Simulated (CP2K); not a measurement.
# MNDO run of AlBGeH6O2 (SMILES O[B](O)[AlH][GeH3])

Aim: the energy difference between two shapes of AlBGeH6O2 at MNDO, from 2 runs. 

The calculation is run with CP2K 2026.2.

4 further runs of the same task are left out: 4 set aside as unsound or not needed.

### 1 Starting point

The species is AlBGeH6O2 (11 atoms), meant as a singlet with charge 0. As SMILES, `O[B](O)[AlH][GeH3]`. The shape comes from a force field and isn't a relaxed structure. This is one conformer, not always the lowest.

Bond lengths: O1–B2 1.469 Å, B2–O3 1.438 Å, B2–Al4 2.011 Å, Al4–Ge5 2.435 Å, O1–H6 1.055 Å, O3–H7 0.995 Å, Al4–H8 1.629 Å, Ge5–H9 1.568 Å, Ge5–H10 1.541 Å, Ge5–H11 1.529 Å. Some angles: O1–B2–O3 119.1°, O1–B2–Al4 123.3°, O3–B2–Al4 117.5°, B2–Al4–Ge5 122.4°, B2–O1–H6 101.0°, B2–O3–H7 107.9°, B2–Al4–H8 117.4°, Ge5–Al4–H8 117.2°, Al4–Ge5–H9 107.3°, Al4–Ge5–H10 106.3°.

### 2 The energy at MNDO

File qs.inp:

```
&FORCE_EVAL
    METHOD QUICKSTEP
    &DFT
        CHARGE 0
        MULTIPLICITY 1
        ! Quickstep
        &QS
            METHOD MNDO
            EPS_DEFAULT 1.0E-10
            &SE
                &COULOMB
                    CUTOFF [angstrom] 50
                    RC_RANGE [angstrom] 0
                &END COULOMB
                &EXCHANGE
                    CUTOFF [angstrom] 50
                    RC_RANGE [angstrom] 0
                &END EXCHANGE
            &END SE
        &END QS
        &POISSON
            PERIODIC NONE
            POISSON_SOLVER ANALYTIC
        &END POISSON
        &SCF
            SCF_GUESS ATOMIC
            EPS_SCF 1.0E-06
            MAX_SCF 100
            ADDED_MOS 2
            &DIAGONALIZATION
                ALGORITHM STANDARD
            &END DIAGONALIZATION
            &MIXING
                METHOD DIRECT_P_MIXING
                ALPHA 0.4
            &END MIXING
        &END SCF
        ! extra output
        &PRINT
            &MOMENTS
                PERIODIC F
                REFERENCE COM
                MAX_MOMENT 1
            &END MOMENTS
            &MO ON
                ENERGIES T
                OCCUPATION_NUMBERS T
                NDIGITS 6
                &EACH
                    QS_SCF 0
                &END EACH
                ADD_LAST NUMERIC
            &END MO
            &HIRSHFELD OFF
            &END HIRSHFELD
        &END PRINT
    &END DFT
    &SUBSYS
        ! vacuum box
        &CELL
            ABC [angstrom] 14.4 12.4 16.4
            PERIODIC NONE
        &END CELL
        &COORD
            O      0.325800    -0.616400     2.904000
            B      0.577400    -0.367500     1.478200
            O      1.907300    -0.025600     1.051000
            Al    -0.832200    -0.560400     0.057500
            Ge    -0.456200     0.108600    -2.253900
            H      0.017100     0.339900     3.224600
            H      1.994000     0.965100     1.082600
            H     -2.378500    -0.703200     0.549400
            H     -0.781700     1.639400    -2.354000
            H      1.041100    -0.123700    -2.534300
            H     -1.348800    -0.713000    -3.184600
        &END COORD
        &TOPOLOGY
            &CENTER_COORDINATES
            &END CENTER_COORDINATES
        &END TOPOLOGY
    &END SUBSYS
&END FORCE_EVAL

&GLOBAL
    PROJECT qs
    RUN_TYPE ENERGY
    PRINT_LEVEL MEDIUM
&END GLOBAL
```

The run is started by

```bash
$ OMP_NUM_THREADS=1 cp2k.psmp -i qs.inp > qs.out 2>&1
```

Output:

```text
CP2K| version string:                                       CP2K version 2026.2
[...]
 GLOBAL| Method name                                                        CP2K
[...]
 GLOBAL| Run type                                                         ENERGY
[...]
                             - Atoms:                                         11
[...]
                             - Spherical basis functions:                     26
[...]
 Number of electrons:                                                         28
[...]
     1 P_Mix/Diag. 0.40E+00    0.0     0.81650580       -27.6427662698 -2.76E+01
[...]
    21 DIIS/Diag.  0.12E-06    0.0     0.00000040       -34.0384816573 -3.33E-12
  *** SCF run converged in    21 steps ***
  Core-core repulsion energy [eV]:                           1620.01486251891083
  Core Hamiltonian energy [eV]:                             -1462.94857475948697
  Two-electron integral energy [eV]:                        -2166.60095606110144
  Electronic energy [eV]:                                   -2546.24905279003815
  Total energy [eV]:                                         -926.23419027112698
  Atomic reference energy [eV]:                               924.15782511383441
  Heat of formation [kcal/mol]:                               -47.88212181992634
[...]
 SE_DIPOLE| Moment [Debye]          0.88504179      -2.15731318       1.79803039
 SE_DIPOLE| Derivative [a.u.]       0.00000000       0.00000000       0.00000000
 ENERGY| Total FORCE_EVAL ( QS ) energy [hartree]            -34.038481657299492
[...]
```

Run time: 0.44 s. Hardware: 1 thread of Arm Neoverse N1, shared host; peak memory 0.13 GiB.

### 3 The distorted shape at the same level

File gas.inp:

```
&GLOBAL
 PROJECT gas
 RUN_TYPE ENERGY
 PRINT_LEVEL MEDIUM
&END GLOBAL

&FORCE_EVAL
 METHOD QUICKSTEP
 &DFT
  &QS
   METHOD MNDO
   EPS_DEFAULT 1.0E-10
   &SE
    &COULOMB
     CUTOFF [angstrom] 50
     RC_RANGE [angstrom] 0
    &END COULOMB
    &EXCHANGE
     CUTOFF [angstrom] 50
     RC_RANGE [angstrom] 0
    &END EXCHANGE
   &END SE
  &END QS
  &POISSON
   PERIODIC NONE
   POISSON_SOLVER ANALYTIC
  &END POISSON
  &SCF
   SCF_GUESS ATOMIC
   EPS_SCF 1.0E-06
   MAX_SCF 100
   ADDED_MOS 2
   &DIAGONALIZATION
    ALGORITHM STANDARD
   &END DIAGONALIZATION
   &MIXING
    METHOD DIRECT_P_MIXING
    ALPHA 0.4
   &END MIXING
  &END SCF
  &PRINT
   &MOMENTS
    PERIODIC F
    REFERENCE COM
    MAX_MOMENT 1
   &END MOMENTS
   &MO ON
    ENERGIES T
    OCCUPATION_NUMBERS T
    NDIGITS 6
    &EACH
     QS_SCF 0
    &END EACH
    ADD_LAST NUMERIC
   &END MO
   &HIRSHFELD OFF
   &END HIRSHFELD
  &END PRINT
 &END DFT
 &SUBSYS
  &CELL
   ABC 14.3 12.5 16.4
   PERIODIC NONE
  &END CELL
  &COORD
   O      0.428918    -0.658423     2.773301
   B      0.459092    -0.556550     1.555150
   O      1.749479    -0.000455     1.032307
   Al    -0.919434    -0.569260     0.085424
   Ge    -0.412606     0.059528    -2.294529
   H     -0.059298     0.311447     3.211426
   H      1.841638     0.952067     1.015572
   H     -2.467660    -0.659793     0.523636
   H     -0.692049     1.686301    -2.474053
   H      1.033706    -0.045329    -2.609668
   H     -1.375419    -0.768858    -3.206997
  &END COORD
  &TOPOLOGY
   &CENTER_COORDINATES
   &END CENTER_COORDINATES
  &END TOPOLOGY
 &END SUBSYS
&END FORCE_EVAL
```

The run is started by

```bash
$ OMP_NUM_THREADS=1 cp2k.psmp -i gas.inp > gas.out 2>&1
```

Output:

```text
CP2K| version string:                                       CP2K version 2026.2
[...]
 GLOBAL| Method name                                                        CP2K
[...]
 GLOBAL| Run type                                                         ENERGY
[...]
                             - Atoms:                                         11
[...]
                             - Spherical basis functions:                     26
[...]
 Number of electrons:                                                         28
[...]
     1 P_Mix/Diag. 0.40E+00    0.0     0.82577829       -27.4720846606 -2.75E+01
[...]
    19 DIIS/Diag.  0.28E-06    0.0     0.00000040       -33.9810907685 -1.20E-11
  *** SCF run converged in    19 steps ***
  Core-core repulsion energy [eV]:                           1654.20027384875971
  Core Hamiltonian energy [eV]:                             -1469.41159631961295
  Two-electron integral energy [eV]:                        -2218.92236458965590
  Electronic energy [eV]:                                   -2578.87277861444090
  Total energy [eV]:                                         -924.67250476568097
  Atomic reference energy [eV]:                               924.15782511383441
  Heat of formation [kcal/mol]:                               -11.86879566987621
[...]
 SE_DIPOLE| Moment [Debye]          1.79941187      -1.66381379      -0.33727099
 SE_DIPOLE| Derivative [a.u.]       0.00000000       0.00000000       0.00000000
 ENERGY| Total FORCE_EVAL ( QS ) energy [hartree]            -33.981090768483313
[...]
```

Wall time 0.44 s (1 thread of Arm Neoverse N1, shared host); peak memory 0.13 GiB.

### 4 Results

At MNDO:

| quantity | value |
| --- | --- |
| first shape: total energy | -34.03848 Eh |
| first shape: dipole moment | 2.94 D |
| first shape: HOMO energy | -9.17 eV |
| first shape: LUMO energy | -1.38 eV |
| first shape: HOMO–LUMO gap | 7.79 eV |
| first shape: heat of formation | -47.9 kcal/mol |
| distorted shape: total energy | -33.98109 Eh |
| distorted shape: dipole moment | 2.47 D |
| distorted shape: HOMO energy | -8.93 eV |
| distorted shape: LUMO energy | -1.12 eV |
| distorted shape: HOMO–LUMO gap | 7.80 eV |
| distorted shape: heat of formation | -11.9 kcal/mol |
| energy change with the atoms displaced | 1.562 eV |

What this shows: With the atoms displaced the energy rises by 1.56 eV (151 kJ/mol). The first shape isn't relaxed at this level, so the change isn't measured from a minimum.
